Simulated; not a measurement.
# 40-atom supercell of perovskite CsPbBr3 with displaced atoms, part 2 of 3

unnamed code, PAW. The steps go on from the part before.

## 3. HSE06 on the same atoms

File in.yaml:

```yaml
crystal:
  lattice:
    - [11.763330, 0.000000, 0.000000]
    - [0.000000, 11.763330, 0.000000]
    - [0.000000, 0.000000, 11.763330]
  atoms:
    - { symbol: Cs, position: [0.000978, 0.999946, 0.999667] }
    - { symbol: Cs, position: [0.997186, 0.993832, 0.503050] }
    - { symbol: Cs, position: [0.996794, 0.497474, 0.995192] }
    - { symbol: Cs, position: [0.003593, 0.504594, 0.497899] }
    - { symbol: Cs, position: [0.495006, 0.003319, 0.001899] }
    - { symbol: Cs, position: [0.501896, 0.003518, 0.496327] }
    - { symbol: Cs, position: [0.494339, 0.493600, 0.995960] }
    - { symbol: Cs, position: [0.504626, 0.502050, 0.505057] }
    - { symbol: Pb, position: [0.255025, 0.250403, 0.250259] }
    - { symbol: Pb, position: [0.244382, 0.256566, 0.746523] }
    - { symbol: Pb, position: [0.253006, 0.749050, 0.250582] }
    - { symbol: Pb, position: [0.246239, 0.749273, 0.745604] }
    - { symbol: Pb, position: [0.749591, 0.248557, 0.252029] }
    - { symbol: Pb, position: [0.748896, 0.249435, 0.747632] }
    - { symbol: Pb, position: [0.751821, 0.752904, 0.249024] }
    - { symbol: Pb, position: [0.746086, 0.750691, 0.744994] }
    - { symbol: Br, position: [0.256118, 0.251240, 0.996473] }
    - { symbol: Br, position: [0.252947, 0.251904, 0.502507] }
    - { symbol: Br, position: [0.253449, 0.746979, 0.003806] }
    - { symbol: Br, position: [0.254243, 0.753521, 0.503512] }
    - { symbol: Br, position: [0.756855, 0.255922, 0.002159] }
    - { symbol: Br, position: [0.748813, 0.252170, 0.501595] }
    - { symbol: Br, position: [0.748634, 0.753970, 0.001875] }
    - { symbol: Br, position: [0.747052, 0.747527, 0.499853] }
    - { symbol: Br, position: [0.994549, 0.248423, 0.245568] }
    - { symbol: Br, position: [0.996856, 0.251826, 0.752096] }
    - { symbol: Br, position: [0.002893, 0.756965, 0.251610] }
    - { symbol: Br, position: [0.004007, 0.745384, 0.756601] }
    - { symbol: Br, position: [0.504853, 0.255299, 0.253055] }
    - { symbol: Br, position: [0.501214, 0.253757, 0.748338] }
    - { symbol: Br, position: [0.499956, 0.746045, 0.248000] }
    - { symbol: Br, position: [0.500458, 0.749126, 0.749231] }
    - { symbol: Br, position: [0.250340, 0.997983, 0.251155] }
    - { symbol: Br, position: [0.246884, 0.997368, 0.748246] }
    - { symbol: Br, position: [0.247483, 0.503266, 0.249987] }
    - { symbol: Br, position: [0.250324, 0.499117, 0.752974] }
    - { symbol: Br, position: [0.757185, 0.999020, 0.250483] }
    - { symbol: Br, position: [0.746572, 0.995948, 0.752355] }
    - { symbol: Br, position: [0.747200, 0.498965, 0.254029] }
    - { symbol: Br, position: [0.753272, 0.507821, 0.752003] }
kpoints:
  mp_grid: { grid: [1, 1, 1] }
hamiltonian:
  xc: hse06
scf:
  occupations: { method: fermi_dirac, width: 0.01 }
output:
  forces: true
  eigenvalues: true
  populations: true
  eigenstates: { kpoints: [[0, 0, 0]], e_range: [-6.0, 6.0], localisation: true }
```

Started as:

```sh
> dft run in.yaml --threads 2 --pin off --max-ram 20900MiB --runs-dir r --events-out ev --progress --plain --backend cuda --devices 0, --max-vram 18GiB
```

The program printed:

```text
Pseudopotentials: kind: paw
Functional definition: HSE06
  parameter a = 0.25
  parameter omega = 0.11/bohr
  exchange = pbe_x - a*pbe_x_sr(omega) + a*exact_x_sr(omega)
  correlation = pbe_c
Crystal: 40 atoms, lattice volume = 1627.762 Å³
Basis set: ecut = 420 eV, 31799 PW (Γ), exchange–correlation on 160×160×160 points (8 copies of the dense FFT grid, shifted against one another)
Bands: 216, of which v1, the nominal top of the filled ones, is band 176 counted from 1 (175 counted from 0)
Symmetry: 1 space group operations
Space group: P1 (ITA 1), of the structure as read, at distance tolerance 1.2e-4 Å
k-points: 1
Non-local potential: Cs, projectors of the file, l = 0: 3, l = 1: 2, l = 2: 2, l = 3: 2
Non-local potential: Pb, projectors of the file, l = 0: 2, l = 1: 2, l = 2: 2, l = 3: 2
Non-local potential: Br, projectors of the file, l = 0: 2, l = 1: 2, l = 2: 2
PAW form: soft (Blöchl's): semilocal exchange-correlation on the pseudo side does not see the compensation charge
PAW frozen core: Cs, regenerated for the run's functional, and the local potential with it (the file was generated under x = pbe(κ = 0.804, μ = 0.2195149727645171), c = pbe(β = 0.06672455060314922))
PAW frozen core: Pb, regenerated for the run's functional, and the local potential with it (the file was generated under x = pbe(κ = 0.804, μ = 0.2195149727645171), c = pbe(β = 0.06672455060314922))
PAW frozen core: Br, regenerated for the run's functional, and the local potential with it (the file was generated under x = pbe(κ = 0.804, μ = 0.2195149727645171), c = pbe(β = 0.06672455060314922))
PAW one-centre angular grid: Cs, 194 points (default); XC on 96 Gauss nodes
PAW one-centre angular grid: Pb, 590 points (default); XC on 64 Gauss nodes
PAW one-centre angular grid: Br, 110 points (default); XC on 64 Gauss nodes
Initial density: superposition of atomic densities (neutral atoms: chi_scale 0, normalization atom), corrected by the library's trained network
Initial wavefunctions: pseudopotential atomic-orbital guess
Functional: x = pbe(κ = 0.804, μ = 0.2195149727645171), c = pbe(β = 0.06672455060314922), warm-up for x = pbe(κ = 0.804, μ = 0.2195149727645171) + 0.25 (exact − pbe) at short range (hse, ω = 0.20786987370883472 Å⁻¹), c = pbe(β = 0.06672455060314922); HSE06 as pw.x's `hse` composes it (authors' and Libxc's form: `xc: wpbeh`)
SCF iter   1: F=—  HF=-207460.193025 eV  |F-HF|=—  |Δ(HF+E_count)|=         —  Δρ=3.69e-3  dr2=2.48e-1  ethr=1.77e-3  ⟨swp⟩=20.0  Hψ=1160  notcnv=5
preconditioner: auto → none  [insulator: Δε(μ)=1.529 eV  Ē_g=12.683 eV  σ=0.010 eV  W_gap=1.00  n_scr=250 (ndim 8)  ℏωp=16.9 eV  f_vac=0.054  D(μ)=0.00/eV (n_scr^D=0)]
SCF iter   2: F=—  HF=-207460.151835 eV  |F-HF|=—  |Δ(HF+E_count)|=   4.12e-2  Δρ=1.60e-3  dr2=2.59e-2  ethr=7.05e-5  ⟨swp⟩=16.0  Hψ=686  notcnv=0
SCF iter   3: F=—  HF=-207460.150840 eV  |F-HF|=—  |Δ(HF+E_count)|=   9.95e-4  Δρ=6.13e-4  dr2=6.85e-3  ethr=7.36e-6  ⟨swp⟩=10.0  Hψ=673  notcnv=0  defer=3
SCF iter   4: F=—  HF=-207460.150709 eV  |F-HF|=—  |Δ(HF+E_count)|=   1.31e-4  Δρ=2.00e-4  dr2=2.02e-3  ethr=1.95e-6  ⟨swp⟩=11.0  Hψ=684  notcnv=0
iter 5 solved again at ethr=1.98e-8 eV; its pass at ethr=5.74e-7 eV (dr2=6.98e-5 eV) is discarded
SCF iter   5: F=-207460.150279 eV  HF=-207460.150300 eV  |F-HF|=2.08e-5  |Δ(HF+E_count)|=   4.08e-4  Δρ=8.03e-5  dr2=7.24e-5  ethr=1.98e-8  ⟨swp⟩=8.0  Hψ=963  notcnv=0  defer=1
SCF 1 stopped early in 5 iterations: F = -207460.150279 eV  dr2 = 7.24e-5
Initial density: handed on by an earlier stage of this run
Initial wavefunctions: those handed on with the density
Functional: x = pbe(κ = 0.804, μ = 0.2195149727645171) + 0.25 (exact − pbe) at short range (hse, ω = 0.20786987370883472 Å⁻¹), c = pbe(β = 0.06672455060314922); HSE06 as pw.x's `hse` composes it (authors' and Libxc's form: `xc: wpbeh`)
Exchange kernel: α = 0.2500, screened, ω = 0.2079 Å⁻¹, Wigner–Seitz truncation, v(0) = 972.7864 eV·Å³, q-mesh 1×1×1, nearest image of the exchange supercell L = 11.76 Å, pair-density grid 54×54×54, without the augmentation charges, whose exchange is taken in its separable form (sized by the pseudopotential files, 80×80×80 at the most)
Frozen-core exchange: fock
SCF iter   1: F=—  HF=-207575.808387 eV  |F-HF|=—  |Δ(HF+E_count)|=         —  Δρ=3.64e-3  dr2=1.95e-1  ethr=2.06e-7  ⟨swp⟩=14.0  Hψ=1398  notcnv=0
preconditioner: auto → none  [insulator: Δε(μ)=2.224 eV  Ē_g=9.489 eV  σ=0.010 eV  W_gap=1.00  n_scr=250 (ndim 8)  ℏωp=13.3 eV  f_vac=0.054  D(μ)=0.00/eV (n_scr^D=0)]
SCF iter   2: F=—  HF=-207575.736609 eV  |F-HF|=—  |Δ(HF+E_count)|=   7.18e-2  Δρ=1.30e-3  dr2=2.22e-2  ethr=2.06e-7  ⟨swp⟩=6.0  Hψ=943  notcnv=0
SCF iter   3: F=—  HF=-207575.804055 eV  |F-HF|=—  |Δ(HF+E_count)|=   6.74e-2  Δρ=5.52e-4  dr2=5.70e-3  ethr=2.06e-7  ⟨swp⟩=8.0  Hψ=922  notcnv=0  defer=1
SCF iter   4: F=—  HF=-207575.802484 eV  |F-HF|=—  |Δ(HF+E_count)|=   1.57e-3  Δρ=1.03e-4  dr2=1.08e-3  ethr=2.06e-7  ⟨swp⟩=6.0  Hψ=804  notcnv=0
SCF iter   5: F=—  HF=-207575.802256 eV  |F-HF|=—  |Δ(HF+E_count)|=   2.27e-4  Δρ=3.21e-5  dr2=9.20e-5  ethr=2.06e-7  ⟨swp⟩=4.0  Hψ=473  notcnv=0
SCF iter   6: F=—  HF=-207575.803049 eV  |F-HF|=—  |Δ(HF+E_count)|=   7.93e-4  Δρ=4.43e-5  dr2=5.10e-5  ethr=4.56e-9  ⟨swp⟩=6.0  Hψ=882  notcnv=0
SCF iter   7: F=-207575.803032 eV  HF=-207575.803034 eV  |F-HF|=1.17e-6  |Δ(HF+E_count)|=   1.57e-5  Δρ=7.71e-6  dr2=2.59e-6  ethr=4.56e-9  ⟨swp⟩=4.0  Hψ=573  notcnv=0
SCF 2 stopped early in 7 iterations: F = -207575.803032 eV  dr2 = 2.59e-6
  Residual-converged pass: ⟨swp⟩=4.0  Hψ=642  notcnv=0  max |occ|·‖R‖ = 4.4e-6 eV (tolerance 6.7e-6 eV)  dr2=2.55e-6  dr2_onsite=5.87e-8  max |Δocc| = 0.0e0
[... from here the SCF cycle lines were not kept, up to the last twenty ...]
hybrid outer 1: dexx = +7.992e-2 eV, tail = 1.68e-4 eV
SCF iter   1: F=—  HF=-207575.803834 eV  |F-HF|=—  |Δ(HF+E_count)|=         —  Δρ=1.98e-5  dr2=5.51e-6  ethr=2.39e-7  ⟨swp⟩=7.0  Hψ=512  notcnv=0
preconditioner: auto → none  [insulator: Δε(μ)=2.208 eV  Ē_g=9.480 eV  σ=0.010 eV  W_gap=1.00  n_scr=250 (ndim 8)  ℏωp=13.3 eV  f_vac=0.059  D(μ)=0.00/eV (n_scr^D=0)]
SCF iter   2: F=—  HF=-207575.803835 eV  |F-HF|=—  |Δ(HF+E_count)|=   1.49e-6  Δρ=8.93e-6  dr2=7.37e-7  ethr=1.10e-9  ⟨swp⟩=4.0  Hψ=676  notcnv=0
SCF iter   3: F=—  HF=-207575.803837 eV  |F-HF|=—  |Δ(HF+E_count)|=   2.00e-6  Δρ=3.24e-6  dr2=1.30e-7  ethr=1.38e-10  ⟨swp⟩=8.0  Hψ=659  notcnv=0
SCF iter   4: F=-207575.803837 eV  HF=-207575.803837 eV  |F-HF|=3.78e-9  |Δ(HF+E_count)|=   1.59e-8  Δρ=9.65e-7  dr2=1.32e-8  ethr=3.28e-11  ⟨swp⟩=5.0  Hψ=489  notcnv=0
SCF 3 converged in 4 iterations: F = -207575.803837 eV  dr2 = 1.32e-8
  Residual-converged pass: ⟨swp⟩=4.0  Hψ=575  notcnv=0  max |occ|·‖R‖ = 1.6e-6 eV (tolerance 2.0e-6 eV)  dr2=1.46e-8  dr2_onsite=2.18e-9  max |Δocc| = 0.0e0
hybrid outer 2: dexx = +2.069e-6 eV, tail = 7.75e-8 eV, Δε = 3.22e-3 eV (about 8.38e-5 eV left of the loop's levels), ΔF = 5.43e-3 eV/Å (tail 6.00e-4)
NSCF: frozen V_eff on 1 k-points
hybrid SCF converged: 2 outer / 11 inner (+5 warm-up), last move |dexx| = 2.07e-6 eV, tail = 7.75e-8 eV
Stability not checked: this state was not tested for a lower state beside it, because the functional holds exact exchange (a hybrid, or Hartree-Fock), whose exchange loop this test does not read (fock_operator; see scf.lower_state_search)
Free energy (F): -207575.803837 eV
Harris-Foulkes:  -207575.803837 eV  (|F-HF|=3.78e-9)
Internal energy: -207575.803837 eV  (E = F + TS)
E sigma→0 (E₀):  -207575.803837 eV
Fermi energy:    4.397431 eV
--- Per-component energies (eV) ---
  E_band       = -2421.561444
  E_kinetic    = 6643.003771
  E_local      = -21336.501356  (includes V_loc(G=0)·N_el)
  E_nonlocal   = 4723.879731
  E_hartree    = 7850.541600
  E_xc         = -7538.746021
  E_vxc        = -3671.379562  (∫ρ·V_xc dr)
  E_exx        = -699.130635  (= α·E_x^exact, valence–valence)
  E_paw        = -179076.510906  (= ΣΔE_a)
  E_vpaw       = -3083.388819  (= ΣTr[D̂ρ^β])
  E_aug_tail   = 0.000378  (compensation charges beyond the density's cutoff)
  E_ewald      = -18135.008082
  E_core_change = -7.332339  (= ΣΔE_core)
  E_smearing   = -0.000000  (= −TS)
  E_closure    = 0.000022  (closes the sum)
  Σ components = -207575.803837   (vs F -207575.803837, Δ=-2.91e-11)
--- Forces (eV/Å), atoms counted from 1 ---
  atom   1  Cs    -0.00936010    -0.02403326     0.01682901
  atom   2  Cs     0.02229174     0.00255226    -0.02676883
  atom   3  Cs    -0.02901190     0.02618441     0.03379716
  atom   4  Cs    -0.04357424    -0.00006865    -0.03120194
  atom   5  Cs     0.00522895    -0.05834481    -0.04212370
  atom   6  Cs    -0.02270680    -0.02996475     0.04064981
  atom   7  Cs     0.04067830     0.05996012     0.01699096
  atom   8  Cs     0.02570213     0.01754315    -0.02520198
  atom   9  Pb    -0.16227963    -0.02443282    -0.06170788
  atom  10  Pb     0.06053815    -0.26017173     0.08290363
  atom  11  Pb    -0.01202761     0.01493951    -0.13968072
  atom  12  Pb     0.06613224     0.22381770     0.17069685
  atom  13  Pb     0.17529788     0.10420882    -0.13968400
  atom  14  Pb    -0.14328222    -0.03225347     0.11906562
  atom  15  Pb     0.00290448    -0.17981708    -0.17298445
  atom  16  Pb    -0.00710259     0.00727024     0.12796407
  atom  17  Br     0.07763705    -0.01810966     0.27679399
  atom  18  Br     0.04262396     0.00473090    -0.32135349
  atom  19  Br     0.03182146     0.00713935    -0.04474909
  atom  20  Br     0.01374272     0.01295979    -0.08698115
  atom  21  Br     0.02384541     0.04836520    -0.11926819
  atom  22  Br     0.02541984     0.02529467     0.07179413
  atom  23  Br    -0.00161809     0.01606870    -0.05187914
  atom  24  Br    -0.00381285    -0.00593446    -0.01575728
  atom  25  Br     0.47033149     0.01949168    -0.01487921
  atom  26  Br     0.10464072     0.00580075     0.01981777
  atom  27  Br    -0.11995471     0.02923201     0.03504406
  atom  28  Br    -0.18435204    -0.02916435     0.04154443
  atom  29  Br    -0.54793430     0.01944670    -0.00361829
  atom  30  Br    -0.13191657     0.02100709     0.01384097
  atom  31  Br     0.12766880     0.01130950     0.00493947
  atom  32  Br     0.06309377    -0.02823142     0.02610955
  atom  33  Br     0.00715884     0.34119635    -0.00148314
  atom  34  Br    -0.00087056     0.11740849     0.02254027
  atom  35  Br    -0.06490936    -0.37363914     0.01462803
  atom  36  Br     0.02811848    -0.05733429     0.03008878
  atom  37  Br     0.00742851    -0.00842749     0.03130748
  atom  38  Br     0.01205520     0.49224076     0.02651748
  atom  39  Br     0.01854472     0.00960000     0.03968316
  atom  40  Br     0.03171288    -0.50783826     0.03553055
  max |Σ_I F_I| component: 2.45e-4 eV/Å
--- Band table (eV) ---
  k-point 0: bands = ["-19.8637", "-19.8468", "-19.8446", "-19.7979", "-19.7746", "-19.7267", "-19.7170", "-19.7122", "-15.6024", "-15.5943", "-15.4992", "-15.4947", "-15.4936", "-15.4703", "-15.4440", "-15.4336", "-15.4065", "-15.3321", "-15.3313", "-15.3306", "-15.3277", "-15.3195", "-15.3112", "-15.3036", "-15.3018", "-15.2962", "-15.2956", "-15.2913", "-15.2782", "-15.2601", "-15.2566", "-15.2441", "-15.2293", "-15.1862", "-15.1836", "-15.1793", "-15.1544", "-15.1531", "-15.1495", "-15.1493", "-15.1473", "-15.1462", "-15.1438", "-15.1385", "-15.1373", "-15.1351", "-15.1348", "-15.1328", "-12.9068", "-12.7166", "-12.6887", "-12.6664", "-12.5465", "-12.5243", "-12.5069", "-12.5015", "-12.4732", "-12.4636", "-12.4399", "-12.4264", "-12.4053", "-12.3868", "-12.3682", "-12.3589", "-12.3268", "-12.2862", "-12.2754", "-12.1075", "-12.0697", "-12.0657", "-12.0198", "-12.0103", "-6.4420", "-5.7764", "-5.7499", "-5.7273", "-5.6929", "-5.6868", "-5.6764", "-5.6667", "-5.6650", "-5.6595", "-5.6558", "-5.6513", "-5.6476", "-5.6154", "-5.6110", "-5.6073", "-5.5954", "-5.5878", "-5.5843", "-5.5492", "-5.5470", "-5.5407", "-5.5352", "-5.5307", "-5.5289", "-5.5228", "-5.5191", "-5.5144", "-5.0211", "-5.0017", "-4.9824", "-4.1086", "-1.4995", "-1.4945", "-1.4762", "-1.4002", "-1.3767", "-1.3703", "-1.3612", "-1.3372", "-1.3101", "-1.2042", "-1.1722", "-1.1377", "-0.1893", "-0.1826", "-0.1693", "0.0070", "0.0098", "0.0244", "0.1374", "0.1430", "0.1544", "0.4310", "0.4475", "0.4607", "0.4632", "0.4874", "0.4914", "0.5095", "0.5277", "0.5426", "0.5634", "0.5843", "0.5894", "0.5950", "0.6050", "0.6106", "0.6251", "0.6341", "0.6486", "0.6569", "0.6844", "0.6908", "0.6939", "0.7059", "0.7141", "0.7470", "0.7641", "0.7911", "0.8110", "0.8168", "0.8321", "0.8471", "0.8559", "0.8632", "0.8787", "0.8841", "0.9579", "0.9731", "0.9840", "1.2895", "1.3096", "1.3162", "1.3536", "1.3627", "1.3778", "1.6321", "1.6865", "1.7335", "2.4680", "2.5097", "2.5653", "3.2968", "5.5050", "5.5086", "5.5171", "6.0378", "6.0455", "6.0751", "6.0830", "6.1235", "6.1344", "6.5825", "6.5994", "6.6247", "7.0806", "8.1863", "8.1906", "8.5273", "8.5713", "8.5837", "8.6244", "8.8573", "8.9115", "8.9480", "8.9853", "9.0471", "9.0571", "9.1317", "9.1371", "9.1452", "9.2382", "9.2506", "9.2859", "9.2970", "9.3277", "9.3394", "9.3495", "9.3643", "9.4012", "9.4055", "9.4455", "9.4848"]
--- Löwdin populations: 40 sites ---
  site symbol       q [e]
     0     Cs      8.2180
     1     Cs      8.2140
     2     Cs      8.2186
     3     Cs      8.2131
     4     Cs      8.2139
     5     Cs      8.2146
     6     Cs      8.2186
     7     Cs      8.2183
     8     Pb     13.2451
     9     Pb     13.2852
    10     Pb     13.3010
    11     Pb     13.3004
    12     Pb     13.3032
    13     Pb     13.2716
    14     Pb     13.2848
    15     Pb     13.3006
    16     Br      7.4678
    17     Br      7.4421
    18     Br      7.4718
    19     Br      7.4415
    20     Br      7.4720
    21     Br      7.4429
    22     Br      7.4686
    23     Br      7.4469
    24     Br      7.4712
    25     Br      7.4420
    26     Br      7.4642
    27     Br      7.4559
    28     Br      7.4385
    29     Br      7.4705
    30     Br      7.4547
    31     Br      7.4551
    32     Br      7.4609
    33     Br      7.4799
    34     Br      7.4514
    35     Br      7.4321
    36     Br      7.4457
    37     Br      7.4542
    38     Br      7.4725
    39     Br      7.4596
  spilling = 0.002889 (of n_electrons = 352.000000)
```

Run time: 51 s. Hardware: 1 × NVIDIA H100 80GB HBM3 with 2 threads of AMD EPYC 7R13, shared host; peak host memory 3.3 GiB.

Top filled level 3.297 eV, lowest empty level 5.505 eV: 2.21 eV apart at the Γ point alone.

The states next to the gap (eigenstates.tsv), from the top filled level:

```csv
level (eV),spin,filling,atoms sharing it,main element,its share,largest atom
0.00,both,2.00,30.7,Br,0.69,–
2.21,both,0.00,17.8,Pb,0.61,Pb9 (0.11)
2.21,both,0.00,17.1,Pb,0.61,Pb9 (0.13)
2.22,both,0.00,18.1,Pb,0.61,Pb9 (0.11)
2.74,both,0.00,9.3,Pb,0.64,Pb14 (0.18)
2.75,both,0.00,11.7,Pb,0.64,Pb9 (0.17)
2.78,both,0.00,14.9,Pb,0.64,Pb10 (0.14)
2.79,both,0.00,15.5,Pb,0.64,Pb12 (0.11)
```

Forces on the displaced atoms, rms: Cs 0.05, Pb 0.22, Br 0.26 eV/Å; the largest is 0.55 eV/Å.

Against PBEsol, the force components have a slope of 1.069 and differ by 0.014 eV/Å rms.

(Part 2 of 3 ends here.)
